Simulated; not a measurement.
Debugging a rigid torsion scan of CH₄AlNO₂, SMILES [NH2][Al]([OH])[CH]=O (the DFT code, driven from Python).

`torsion_ch4alno2.py`:
```python
"""Rigid torsion scan of CH4AlNO2."""

import logging
import sys

import dft as az
from ase import Atoms

logging.basicConfig(stream=sys.stdout, format="%(name)s: %(message)s")
log = logging.getLogger("ch4alno2")
log.setLevel(logging.INFO)

SETTINGS = {
    "basis_set": "def2-SVP",
    "xc": "pbe0",
    "net_charge": -1,
    "fmax": 0.02,
}

atoms = Atoms(["N", "Al", "O", "C", "O", "H", "H", "H", "H"], positions=[
    (0.5499, 1.1117, 1.365),
    (-0.2339, -0.2636, 0.301),
    (-0.9229, -1.7625, 1.106),
    (-0.196, -0.0991, -1.6616),
    (0.1723, 0.8819, -2.219),
    (1.4804, 1.3188, 1.0193),
    (-0.0076, 2.0215, 1.1132),
    (-0.0741, -2.3573, 1.1721),
    (-0.6796, -0.8978, -2.2131),
])

# relax first, so that the scan starts from a minimum
first = (
    az.Crystal.molecule_from_ase(atoms).calculation()
    .basis(gaussian=SETTINGS["basis_set"])
    .functional(SETTINGS["xc"])
    .charge(SETTINGS["net_charge"])
    .relax(force_tolerance=SETTINGS["fmax"], max_steps=30)
)
atoms.positions = first.run(threads=1).report["positions_ang"]

start = atoms.get_dihedral(0, 1, 3, 4)
energies = {}
for turn in range(0, 360, 40):
    turned = atoms.copy()
    turned.set_dihedral(0, 1, 3, 4, start + turn, indices=[3, 4, 8])
    calc = (
        az.Crystal.molecule_from_ase(turned).calculation()
        .basis(gaussian=SETTINGS["basis_set"])
        .functional(SETTINGS["xc"])
        .charge(SETTINGS["net_charge"])
    )
    energies[round((start + turn) % 360)] = calc.run(threads=1).report["free_energy_ev"]
floor = min(energies.values())
log.info("dihedral N0-Al1-C3-O4 (deg)   E - E(min) (kcal/mol)")
for angle, e in sorted(energies.items()):
    log.info(f"{angle:8d} {23.060548 * (e - floor):14.3f}  " + "#" * int(30 * (e - floor) / max(max(energies.values()) - floor, 1e-9)))
```

Output of `python torsion_ch4alno2.py`:
```text
ch4alno2: dihedral N0-Al1-C3-O4 (deg)   E - E(min) (kcal/mol)
ch4alno2:       25          0.000
ch4alno2:       65          2.218  ##########
ch4alno2:      105          6.222  ##############################
ch4alno2:      145          6.065  #############################
ch4alno2:      185          3.367  ################
ch4alno2:      225          3.197  ###############
ch4alno2:      265          5.580  ##########################
ch4alno2:      305          5.726  ###########################
ch4alno2:      345          2.112  ##########
```

The script ran to its end, but the result can't be trusted. Why?

The fault: the net charge is wrong for this system. Mended:

```diff
--- before
+++ after
@@ -15,3 +15,2 @@
     "xc": "pbe0",
-    "net_charge": -1,
     "fmax": 0.02,
@@ -36,4 +35,3 @@
     .functional(SETTINGS["xc"])
-    .charge(SETTINGS["net_charge"])
-    .relax(force_tolerance=SETTINGS["fmax"], max_steps=30)
+    .relax(force_tolerance=SETTINGS["fmax"], max_steps=80)
 )
@@ -50,3 +48,2 @@
         .functional(SETTINGS["xc"])
-        .charge(SETTINGS["net_charge"])
     )
```

The mended script runs so:

Running `python torsion_ch4alno2.py` prints:
```text
ch4alno2: dihedral N0-Al1-C3-O4 (deg)   E - E(min) (kcal/mol)
ch4alno2:        0          0.000
ch4alno2:       40          1.034  ###########
ch4alno2:       80          2.274  ########################
ch4alno2:      120          2.748  #############################
ch4alno2:      160          2.537  ###########################
ch4alno2:      200          2.542  ###########################
ch4alno2:      240          2.749  ##############################
ch4alno2:      280          2.262  ########################
ch4alno2:      320          1.011  ###########
```

The scan is rigid and the energies are electronic, in a modest basis. With rigid groups the curve can differ much from the relaxed path, the start wasn't checked as a minimum of this torsion, and equivalent turns needn't return to the same energy. Finished in 2.6 min on 1 thread of Arm Neoverse N1 (shared host), peak memory 0.26 GiB.
